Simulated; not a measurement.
# YbZr: the cost of one run

Computed with an electronic-structure code (DFT PBE, scalar-relativistic, plane waves, PAW, unless a step's input says otherwise).

**1. The starting structure**

It takes space group Fm-3m (No. 225, cubic). The conventional cell has a = 5.523 Å, b = 5.523 Å, c = 5.523 Å, α = 90.00°, β = 90.00°, γ = 90.00°. Around Yb (site symmetry m-3m) lie 6 Zr at 2.76 Å. Around Zr (site symmetry m-3m) lie 6 Yb at 2.76 Å.

Coordinates:

```
Yb Zr
1.0
     0.00000    2.76146    2.76146
     2.76146    0.00000    2.76146
     2.76146    2.76146    0.00000
Yb Zr
1 1
Direct
  0.00000 0.00000 0.00000
  0.50000 0.50000 0.50000
```

Recipe of the guess: species swapped into a database cell of DySb (Fm-3m, No. 225), with Yb on the Dy sites and Zr on the Sb sites. The dimensions are guesses.

**2. A first look at the guess**

File input.yaml:

```yaml
crystal:
  lattice:
    - [0.0, 2.76146146, 2.76146146]
    - [2.76146146, 0.0, 2.76146146]
    - [2.76146146, 2.76146146, 0.0]
  atoms:
    - { symbol: Yb, position: [0.0, 0.0, 0.0] }
    - { symbol: Zr, position: [0.5, 0.5, 0.5] }
basis:
  ecutwfc: 420
kpoints:
  mp_grid: { grid: [6, 6, 6] }
hamiltonian:
  xc: pbe
scf:
  occupations: { method: gaussian, width: 0.1 }
  lower_state_search: "off"
output:
  forces: true
  stress: true
  eigenvalues: true
```

Command:

```sh
> dft run input.yaml --threads 1 --pin off --max-ram 2048MiB --backend cpu --events-out ev --progress --plain --runs-dir out
```

Q: Estimate wall time and peak memory on 1 thread of Arm Neoverse V1, shared host.

About 1.4 s, with a peak of 0.3 GiB.
